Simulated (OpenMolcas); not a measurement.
# CH4BFOSi (SMILES O=CB[SiH2]F), step by step

Aim: the energy (HF/ANO-RCC-MB), then the energy (CASSCF(2,2)/ANO-RCC-VDZP), then the energy along one coordinate (CASPT2(2,2)/ANO-RCC-VDZP), then an energy scan (SC-NEVPT2(2,2)/ANO-RCC-VDZP), then the energy along one coordinate (MC-PDFT[tPBE](2,2)/ANO-RCC-VDZP) of CH4BFOSi. 

The calculation is run with OpenMolcas 26.06.

### 1 The system as given

CH4BFOSi has 9 atoms, charge 0, and is taken as a singlet. As SMILES, `O=CB[SiH2]F`. The shape is that of a PBE0-D4/def2-TZVP optimisation. This is one conformer, not always the lowest.

Bond lengths: O1–C2 1.227 Å, C2–B3 1.522 Å, B3–Si4 2.001 Å, Si4–F5 1.610 Å, C2–H6 1.099 Å, B3–H7 1.195 Å, Si4–H8 1.489 Å, Si4–H9 1.486 Å. Some angles: O1–C2–B3 90.0°, C2–B3–Si4 120.9°, B3–Si4–F5 110.9°, O1–C2–H6 122.9°, B3–C2–H6 147.1°, C2–B3–H7 117.0°, Si4–B3–H7 122.0°, B3–Si4–H8 109.8°, B3–Si4–H9 112.6°, F5–Si4–H8 107.4°.

### 2 A single-point energy at HF/ANO-RCC-MB (DKH2) (run 1)

The input, geom.xyz:

```xyz
9

O     -0.789500     0.780400     1.703800
C     -0.128300     1.442100     0.910400
B      0.628100     0.188700     0.495800
Si    -0.077200    -1.007600    -0.945000
F     -1.360800    -0.349200    -1.659700
H     -0.262400     2.525000     0.778500
H      1.608700    -0.084900     1.121700
H      0.964000    -1.202600    -1.991900
H     -0.494200    -2.338100    -0.430900
```

The input, step1.inp:

```
* CH4BFOSi Hartree-Fock
&GATEWAY
Coord
geom.xyz
Basis
ANO-RCC-MB
Group
NoSym
&SEWARD
&SCF
PrOrbitals
0
&LOCALISATION
Occupied
Freeze
Pipek-Mezey
&LOCALISATION
FileOrb
$Project.LocOrb
Virtual
Pipek-Mezey
```

Started as:

```
$ export MOLCAS_MEM=1860
$ pymolcas step1.inp > step1.log
```

The program printed:

```text
--- Start Module: gateway ---
[...]
--- Stop Module: gateway /rc=_RC_ALL_IS_WELL_ ---
[...]
      Basis functions           33
[...]
       Convergence after  14 Iterations
[...]
::    Total SCF energy                               -528.5815444236
[...]
      Total spin, S                                     0.0000000000
[...]
      Total electronic charge=   46.000000
      Total            charge=   -0.000000
[...]
      Dipole Moment (debye):
      Origin of the operator (angstrom)=   -0.3715   -0.0452   -0.1651
                   X=  2.2604E+00               Y=  1.0001E+00               Z= -1.2629E-01           Total=  2.4750E+00
      Quadrupole Moment (debye*angstrom):
[...]
--- Start Module: localisation ---
[...]
--- Stop Module: localisation /rc=_RC_ALL_IS_WELL_ ---
--- Start Module: localisation ---
[...]
--- Stop Module: localisation /rc=_RC_ALL_IS_WELL_ ---
[...]
```

Run time: 6 s. Hardware: 1 thread of Intel Xeon Platinum 8259CL at 2.50GHz (Skylake/Cascade Lake), shared host; peak memory 0.38 GiB.

### 3 The energy at CASSCF(2,2)/ANO-RCC-VDZP (DKH2, RICD fitting) (run 2)

geom.xyz is that of step 2.

The input, step2.input:

```
>>> EXPORT MOLCAS_PRINT=2
&gateway
coord=geom.xyz
basis=ANO-RCC-MB
group=NoSym
&seward
&rasscf
fileorb=$CurrDir/step1.LocOrb
alter=2
1 20 23
1 24 32
spin=1
nactel=2 0 0
inactive=22
ras2=2
orblisting=Nothing
>>> COPY $Project.RunFile RUNFIL1
>>> COPY $Project.RasOrb INPORB
&gateway
coord=geom.xyz
basis=ANO-RCC-VDZP
group=NoSym
ricd
&seward
>>> COPY $Project.RunFile RUNFIL2
&expbas
&rasscf
fileorb=$Project.ExpOrb
spin=1
nactel=2 0 0
inactive=22
ras2=2
orblisting=Nothing
```

Started as:

```
$ export MOLCAS_MEM=1860
$ pymolcas step2.input > step2.log
```

The program printed:

```text
--- Start Module: gateway ---
[...]
--- Stop Module: gateway /rc=_RC_ALL_IS_WELL_ ---
[...]
      Basis functions           33
[...]
      Number of active orbitals                  2
[...]
      Spin quantum number                      0.0
[...]
      Active orbitals                            2
[...]
      Number of CSFs                             3
[...]
      Number of root(s) required                 1
[...]
      Convergence after  9 iterations
[...]
      printout of CI-coefficients larger than  0.05 for root  1
      energy=    -528.593654
      conf/sym  11     Coeff  Weight
             1  20   0.99595 0.99191
             3  02  -0.08995 0.00809
      Natural orbitals and occupation numbers for root  1
      sym 1:   1.983818   0.016182
      ************************************************************************************************************************
      *                                                    Final results                                                     *
[...]
::    RASSCF root number  1 Total energy:   -528.59365397
[...]
      Basis functions           94
[...]
--- Start Module: expbas ---
[...]
--- Stop Module: expbas /rc=_RC_ALL_IS_WELL_ ---
--- Start Module: rasscf ---
[...]
      Convergence after 14 iterations
[...]
      Natural orbitals and occupation numbers for root  1
      sym 1:   1.983707   0.016293
      ************************************************************************************************************************
      *                                                    Final results                                                     *
[...]
::    RASSCF root number  1 Total energy:   -528.99083439
[...]
      Total electronic charge=   46.000000
      Total            charge=   -0.000000
[...]
      Dipole Moment (debye):
      Origin of the operator (angstrom)=   -0.3715   -0.0452   -0.1651
                   X=  2.5054E+00               Y=  1.4960E+00               Z= -1.9814E-01           Total=  2.9248E+00
      Quadrupole Moment (debye*angstrom):
[...]
--- Stop Module: rasscf /rc=_RC_ALL_IS_WELL_ ---
[...]
```

Wall time 17 s (1 thread of Intel Xeon Platinum 8259CL at 2.50GHz (Skylake/Cascade Lake), shared host); peak memory 0.39 GiB.

### 4 An energy scan at CASPT2(2,2)/ANO-RCC-VDZP (DKH2, RICD fitting, ipea shift 0.25 Eh, pt2 variant SS) (run 3)

The input, step3.input:

```
>>> COPY $CurrDir/step2.RasOrb $Project.RasOrb
>>> ForEach K in (1, 2, 3, 4, 5, 6, 7, 8, 9)

&gateway
  coord=$CurrDir/point$K.xyz
  basis=ANO-RCC-VDZP
  group=NoSym
  ricd

&seward

&rasscf
  fileorb=$Project.RasOrb
  spin=1
  nactel=2 0 0
  inactive=22
  ras2=2
  orblisting=Nothing

&caspt2
  imaginary=0.2
  frozen=9
>>> EndDo
```

Started as:

```
$ export MOLCAS_MEM=1860
$ pymolcas step3.input > step3.log
```

The program printed:

```text
[...]
      Basis functions           94
[...]
      Number of active orbitals                  2
[...]
      Spin quantum number                      0.0
[...]
      Active orbitals                            2
[...]
      Number of CSFs                             3
[...]
      Number of root(s) required                 1
[...]
      Convergence after 11 iterations
[...]
      printout of CI-coefficients larger than  0.05 for root  1
      energy=    -528.981081
      conf/sym  11     Coeff  Weight
             1  20   0.99715 0.99432
             3  02  -0.07539 0.00568
      Natural orbitals and occupation numbers for root  1
      sym 1:   1.988632   0.011368
      ************************************************************************************************************************
      *                                                    Final results                                                     *
[...]
::    RASSCF root number  1 Total energy:   -528.98108094
[...]
      E2 (Variational):          -0.6825500981
[...]
::    CASPT2 Root  1     Total energy:   -529.66363103
[...]
      Convergence after 10 iterations
[...]
      Natural orbitals and occupation numbers for root  1
      sym 1:   1.983710   0.016290
      ************************************************************************************************************************
      *                                                    Final results                                                     *
[...]
      Convergence after 12 iterations
[...]
      Natural orbitals and occupation numbers for root  1
      sym 1:   1.865470   0.134530
      ************************************************************************************************************************
      *                                                    Final results                                                     *
[...]
      Convergence after 11 iterations
[...]
      Natural orbitals and occupation numbers for root  1
      sym 1:   1.735519   0.264481
      ************************************************************************************************************************
      *                                                    Final results                                                     *
[...]
      Convergence after 11 iterations
[...]
      Natural orbitals and occupation numbers for root  1
      sym 1:   1.499632   0.500368
      ************************************************************************************************************************
      *                                                    Final results                                                     *
[...]
::    RASSCF root number  1 Total energy:   -528.85153704
[...]
::    CASPT2 Root  1     Total energy:   -529.52601381
[...]
      Convergence after 11 iterations
[...]
      Natural orbitals and occupation numbers for root  1
      sym 1:   1.214884   0.785116
      ************************************************************************************************************************
      *                                                    Final results                                                     *
[...]
::    RASSCF root number  1 Total energy:   -528.84175235
[...]
      Dipole Moment (debye):
      Origin of the operator (angstrom)=   -2.3105    0.4958   -1.4028
                   X=  2.0096E+00               Y=  1.5177E+00               Z= -4.8891E-01           Total=  2.5653E+00
      Quadrupole Moment (debye*angstrom):
[...]
      E2 (Variational):          -0.6731394614
      Total energy:            -529.5148918142
[...]
      Reference weight:           0.81786
[...]
::    CASPT2 Root  1     Total energy:   -529.51489181
[...]
```

It took 1.8 min on 1 thread of Intel Xeon Platinum 8259CL at 2.50GHz (Skylake/Cascade Lake), shared host; peak memory 0.084 GiB.

The scan, from its lowest point:

```tsv
H7–B3 (Å)	energy (kJ/mol)
1.076	23.3
1.195	0.0
1.315	11.4
1.494	59.8
1.733	142.6
2.032	238.7
2.390	323.0
2.868	384.6
3.585	413.8
```

### 5 The energy along one coordinate at SC-NEVPT2(2,2)/ANO-RCC-VDZP (DKH2, RICD fitting, pt2 variant SC-NEVPT2) (run 4)

The input, step4.inp:

```
>>> COPY $CurrDir/step2.RasOrb $Project.RasOrb
>>> ForEach K in (1, 2, 3, 4, 5, 6, 7, 8, 9)

&gateway
  coord=$CurrDir/point$K.xyz
  basis=ANO-RCC-VDZP
  group=NoSym
  ricd

&seward

&rasscf
  fileorb=$Project.RasOrb
  spin=1
  nactel=2 0 0
  inactive=22
  ras2=2
  orblisting=Nothing

&caspt2
  sc-nevpt2
  frozen=9
>>> EndDo
```

Started as:

```
$ export MOLCAS_MEM=1860
$ pymolcas step4.inp > step4.log
```

The program printed:

```text
--- Start Module: gateway ---
[...]
--- Stop Module: gateway /rc=_RC_ALL_IS_WELL_ ---
[...]
      Basis functions           94
[...]
      Number of active orbitals                  2
[...]
      Spin quantum number                      0.0
[...]
      Active orbitals                            2
[...]
      Number of CSFs                             3
[...]
      Number of root(s) required                 1
[...]
      Convergence after 11 iterations
[...]
      printout of CI-coefficients larger than  0.05 for root  1
      energy=    -528.981081
      conf/sym  11     Coeff  Weight
             1  20   0.99715 0.99432
             3  02  -0.07539 0.00568
      Natural orbitals and occupation numbers for root  1
      sym 1:   1.988632   0.011368
      ************************************************************************************************************************
      *                                                    Final results                                                     *
[...]
::    RASSCF root number  1 Total energy:   -528.98108094
[...]
      E2 (Variational):          -0.6762231290
[...]
::    SC-NEVPT2 Root  1     Total energy:   -529.65728872
[...]
      Convergence after 10 iterations
[...]
      Natural orbitals and occupation numbers for root  1
      sym 1:   1.983710   0.016290
      ************************************************************************************************************************
      *                                                    Final results                                                     *
[...]
      Convergence after 12 iterations
[...]
      Natural orbitals and occupation numbers for root  1
      sym 1:   1.865470   0.134530
      ************************************************************************************************************************
      *                                                    Final results                                                     *
[...]
      Convergence after 11 iterations
[...]
      Natural orbitals and occupation numbers for root  1
      sym 1:   1.735519   0.264481
      ************************************************************************************************************************
      *                                                    Final results                                                     *
[...]
      Convergence after 11 iterations
[...]
      Natural orbitals and occupation numbers for root  1
      sym 1:   1.499632   0.500368
      ************************************************************************************************************************
      *                                                    Final results                                                     *
[...]
::    RASSCF root number  1 Total energy:   -528.85153704
[...]
::    SC-NEVPT2 Root  1     Total energy:   -529.52266110
[...]
--- Start Module: rasscf ---
[...]
      Convergence after 11 iterations
[...]
      Natural orbitals and occupation numbers for root  1
      sym 1:   1.214884   0.785116
      ************************************************************************************************************************
      *                                                    Final results                                                     *
[...]
::    RASSCF root number  1 Total energy:   -528.84175235
[...]
      Total electronic charge=   46.000000
      Total            charge=   -0.000000
[...]
--- Stop Module: rasscf /rc=_RC_ALL_IS_WELL_ ---
[...]
      E2 (Variational):          -0.6704279037
      Total energy:            -529.5121802565
[...]
      Reference weight:           0.81717
[...]
::    SC-NEVPT2 Root  1     Total energy:   -529.51218026
[...]
```

It took 100 s on 1 thread of Intel Xeon Platinum 8259CL at 2.50GHz (Skylake/Cascade Lake), shared host; peak memory 0.084 GiB.

The scan, from its lowest point:

```tsv
H7–B3 (Å)	energy (kJ/mol)
1.076	24.6
1.195	0.0
1.315	10.5
1.494	57.9
1.733	139.6
2.032	234.7
2.390	318.1
2.868	378.1
3.585	405.6
```

### 6 The energy along one coordinate at MC-PDFT[tPBE](2,2)/ANO-RCC-VDZP (DKH2, RICD fitting) (run 5)

The input, step5.input:

```
>>> COPY $CurrDir/step2.RasOrb $Project.RasOrb
>>> ForEach K in (1, 2, 3, 4, 5, 6, 7, 8, 9)

&GATEWAY
  COORD=$CurrDir/point$K.xyz
  BASIS=ANO-RCC-VDZP
  GROUP=NoSym
  RICD

&SEWARD

&RASSCF
  FILEORB=$Project.RasOrb
  SPIN=1
  NACTEL=2 0 0
  INACTIVE=22
  RAS2=2
  ORBLISTING=Nothing

&MCPDFT
  KSDFT=T:PBE
>>> EndDo
```

Started as:

```
$ export MOLCAS_MEM=1860
$ pymolcas step5.input > step5.log
```

The program printed:

```text
--- Start Module: gateway ---
[...]
--- Stop Module: gateway /rc=_RC_ALL_IS_WELL_ ---
[...]
      Basis functions           94
[...]
      Number of active orbitals                  2
[...]
      Spin quantum number                      0.0
[...]
      Active orbitals                            2
[...]
      Number of CSFs                             3
[...]
      Number of root(s) required                 1
[...]
      Convergence after 11 iterations
[...]
      printout of CI-coefficients larger than  0.05 for root  1
      energy=    -528.981081
      conf/sym  11     Coeff  Weight
             1  20   0.99715 0.99432
             3  02  -0.07539 0.00568
      Natural orbitals and occupation numbers for root  1
      sym 1:   1.988632   0.011368
      ************************************************************************************************************************
      *                                                    Final results                                                     *
[...]
::    RASSCF root number  1 Total energy:   -528.98108094
[...]
::    MCPDFT root number  1 Total energy:   -530.32508756
[...]
      Convergence after 10 iterations
[...]
      Natural orbitals and occupation numbers for root  1
      sym 1:   1.983710   0.016290
      ************************************************************************************************************************
      *                                                    Final results                                                     *
[...]
      Convergence after 12 iterations
[...]
      Natural orbitals and occupation numbers for root  1
      sym 1:   1.865470   0.134530
      ************************************************************************************************************************
      *                                                    Final results                                                     *
[...]
      Convergence after 11 iterations
[...]
      Natural orbitals and occupation numbers for root  1
      sym 1:   1.735519   0.264481
      ************************************************************************************************************************
      *                                                    Final results                                                     *
[...]
      Convergence after 11 iterations
[...]
      Natural orbitals and occupation numbers for root  1
      sym 1:   1.499632   0.500368
      ************************************************************************************************************************
      *                                                    Final results                                                     *
[...]
::    RASSCF root number  1 Total energy:   -528.85153704
[...]
::    MCPDFT root number  1 Total energy:   -530.18151459
[...]
      Convergence after 11 iterations
[...]
      Natural orbitals and occupation numbers for root  1
      sym 1:   1.214884   0.785116
      ************************************************************************************************************************
      *                                                    Final results                                                     *
[...]
::    RASSCF root number  1 Total energy:   -528.84175235
[...]
      Total electronic charge=   46.000000
      Total            charge=   -0.000000
[...]
      Dipole Moment (debye):
      Origin of the operator (angstrom)=   -2.3105    0.4958   -1.4028
                   X=  2.0096E+00               Y=  1.5177E+00               Z= -4.8891E-01           Total=  2.5653E+00
      Quadrupole Moment (debye*angstrom):
[...]
::    MCPDFT root number  1 Total energy:   -530.16990267
[...]
```

Run time: 1.8 min. Hardware: 1 thread of Intel Xeon Platinum 8259CL at 2.50GHz (Skylake/Cascade Lake), shared host; peak memory 0.084 GiB.

The scan, from its lowest point:

```tsv
H7–B3 (Å)	energy (kJ/mol)
1.076	23.3
1.195	0.0
1.315	11.0
1.494	58.6
1.733	141.5
2.032	240.4
2.390	331.1
2.868	400.2
3.585	430.7
```

### 7 What came out

| quantity | value |
| --- | --- |
| run 1, HF/ANO-RCC-MB: total energy | -528.58154 Eh |
| run 1, HF/ANO-RCC-MB: dipole moment | 2.47 D |
| run 1, HF/ANO-RCC-MB: HOMO energy | -12.60 eV |
| run 1, HF/ANO-RCC-MB: LUMO energy | 1.86 eV |
| run 1, HF/ANO-RCC-MB: HOMO–LUMO gap | 14.46 eV |
| run 2, CASSCF(2,2)/ANO-RCC-VDZP: total energy | -528.99083 Eh |
| run 2, CASSCF(2,2)/ANO-RCC-VDZP: dipole moment (CASSCF density) | 2.92 D |
| run 3, CASPT2(2,2)/ANO-RCC-VDZP: lowest energy of the scan | -529.67249 Eh |
| run 4, SC-NEVPT2(2,2)/ANO-RCC-VDZP: lowest energy of the scan | -529.66665 Eh |
| run 5, MC-PDFT[tPBE](2,2)/ANO-RCC-VDZP: lowest energy of the scan | -530.33395 Eh |

In words: Mulliken charges (run 1, HF/ANO-RCC-MB) run from -0.57 on F5 to +0.83 on Si4; they depend strongly on the basis.
